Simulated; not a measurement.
This script for a short molecular-dynamics run of BBrClF, SMILES FB(Cl)Br with the program's Python interface holds a mistake.

`bbrclf.py`:
```python
'''A short Born-Oppenheimer trajectory of BBrClF.'''

import dft as az
import numpy as np

BASIS = 'def2-SVP'
FUNCTIONAL = 'pbe'
N_STEPS = 30
TEMPERATURE_K = 500


def main() -> None:
    molecule = (
        az.Crystal.molecule()
        .atom('F', (-0.0422, -1.4928, -0.5919))
        .atom('B', (-0.0223, -0.1313, -0.0216))
        .atom('Cl', (-0.3836, 0.1055, 1.7632))
        .atom('Br', (0.5036, 1.4584, -1.1701))
    )

    calc = (
        molecule.calculation()
        .basis(gaussian=BASIS)
        .functional(FUNCTIONAL)
        .spin('collinear', total=4)
        .md('nve', timestep=1.0, steps=N_STEPS, temperature=TEMPERATURE_K, initial_velocities='maxwell_boltzmann', seed=49)
    )
    frames = []
    done = calc.session().plan().execute(on_event=lambda e: frames.append(e['data']) if e['event'] == 'md_step' else None)
    print('t (fs)   E_pot (eV)      E_kin (eV)   T (K)   d(0-1) (A)')
    for f in frames[::1]:
        xyz = np.array(f['positions_ang'])
        print(f'{f["time_fs"]:6.2f} {f["lagrangian_ev"]:14.5f} {f["e_kin_ev"]:10.5f} {f["temperature_k"]:8.1f} {np.linalg.norm(xyz[0] - xyz[1]):9.4f}')
    kept = np.array([f['conserved_ev'] for f in frames])
    print(f'conserved energy moves by at most {1000 * np.ptp(kept):.3f} meV')


if __name__ == '__main__':
    main()
```

```console
$ python bbrclf.py
t (fs)   E_pot (eV)      E_kin (eV)   T (K)   d(0-1) (A)
  0.00   -85918.90636    0.12926    500.0    1.4763
  1.00   -85918.94601    0.16867    652.4    1.4583
  2.00   -85919.00207    0.22434    867.8    1.4367
  3.00   -85919.06883    0.29056   1123.9    1.4118
  4.00   -85919.13837    0.35941   1390.3    1.3842
  5.00   -85919.20096    0.42125   1629.5    1.3547
  6.00   -85919.24639    0.46603   1802.7    1.3243
  7.00   -85919.26660    0.48593   1879.7    1.2945
  8.00   -85919.25970    0.47944   1854.5    1.2669
  9.00   -85919.23489    0.45593   1763.6    1.2436
 10.00   -85919.21462    0.43755   1692.5    1.2264
 11.00   -85919.22857    0.45294   1752.1    1.2172
 12.00   -85919.29887    0.52331   2024.2    1.2169
 13.00   -85919.42638    0.64941   2512.0    1.2256
 14.00   -85919.58950    0.81052   3135.2    1.2425
 15.00   -85919.75655    0.97598   3775.3    1.2659
 16.00   -85919.90105    1.11982   4331.7    1.2937
 17.00   -85920.00983    1.22876   4753.0    1.3241
 18.00   -85920.08217    1.30169   5035.2    1.3551
 19.00   -85920.12462    1.34482   5202.0    1.3855
 20.00   -85920.14603    1.36685   5287.2    1.4141
 21.00   -85920.15476    1.37605   5322.8    1.4401
 22.00   -85920.15747    1.37909   5334.6    1.4631
 23.00   -85920.15903    1.38089   5341.5    1.4825
 24.00   -85920.16289    1.38491   5357.1    1.4981
 25.00   -85920.17144    1.39357   5390.6    1.5098
 26.00   -85920.18642    1.40865   5448.9    1.5173
 27.00   -85920.20924    1.43156   5537.5    1.5206
 28.00   -85920.24111    1.46350   5661.1    1.5197
 29.00   -85920.28311    1.50557   5823.8    1.5143
 30.00   -85920.33612    1.55861   6029.0    1.5045
conserved energy moves by at most 5.668 meV
```

No error stopped it. What is wrong with the input all the same?

The fault: the spin state is higher than the ground state's. The change:

```diff
--- before
+++ after
@@ -24,3 +24,2 @@
         .functional(FUNCTIONAL)
-        .spin('collinear', total=4)
         .md('nve', timestep=1.0, steps=N_STEPS, temperature=TEMPERATURE_K, initial_velocities='maxwell_boltzmann', seed=49)
```

With that change:

```console
$ python bbrclf.py
t (fs)   E_pot (eV)      E_kin (eV)   T (K)   d(0-1) (A)
  0.00   -85930.95268    0.12926    500.0    1.4763
  1.00   -85931.01491    0.19116    739.5    1.4581
  2.00   -85931.08452    0.26032   1007.0    1.4361
  3.00   -85931.15468    0.32991   1276.1    1.4108
  4.00   -85931.21696    0.39151   1514.4    1.3828
  5.00   -85931.26197    0.43588   1686.1    1.3533
  6.00   -85931.28125    0.45473   1759.0    1.3233
  7.00   -85931.27028    0.44382   1716.8    1.2945
  8.00   -85931.23253    0.40685   1573.8    1.2686
  9.00   -85931.18239    0.35815   1385.4    1.2475
 10.00   -85931.14359    0.32093   1241.4    1.2329
 11.00   -85931.14071    0.31887   1233.4    1.2261
 12.00   -85931.18642    0.36411   1408.4    1.2278
 13.00   -85931.27335    0.44946   1738.6    1.2378
 14.00   -85931.37720    0.55145   2133.1    1.2548
 15.00   -85931.46878    0.64171   2482.2    1.2772
 16.00   -85931.52607    0.69851   2701.9    1.3030
 17.00   -85931.53966    0.71234   2755.5    1.3301
 18.00   -85931.51177    0.68517   2650.3    1.3568
 19.00   -85931.45229    0.62657   2423.7    1.3815
 20.00   -85931.37446    0.54961   2126.0    1.4029
 21.00   -85931.29167    0.46754   1808.5    1.4201
 22.00   -85931.21539    0.39179   1515.5    1.4322
 23.00   -85931.15419    0.33092   1280.0    1.4389
 24.00   -85931.11346    0.29032   1123.0    1.4398
 25.00   -85931.09561    0.27245   1053.9    1.4348
 26.00   -85931.10033    0.27698   1071.4    1.4239
 27.00   -85931.12459    0.30084   1163.7    1.4073
 28.00   -85931.16219    0.33779   1306.6    1.3856
 29.00   -85931.20318    0.37783   1461.5    1.3594
 30.00   -85931.23370    0.40723   1575.2    1.3298
conserved energy moves by at most 5.729 meV
```

Reading the output:
- Total energies depend on the basis set; only differences at equal settings carry meaning.
- The trajectory is only some femtoseconds long, so its temperature is not equilibrated; where the script doesn't relax first, it starts from a rough generated geometry.
- The temperature counts the internal degrees of freedom alone.
- The whole script took 43 s on 1 thread of Arm Neoverse V2, with other jobs on the host, peak memory 0.22 GiB.
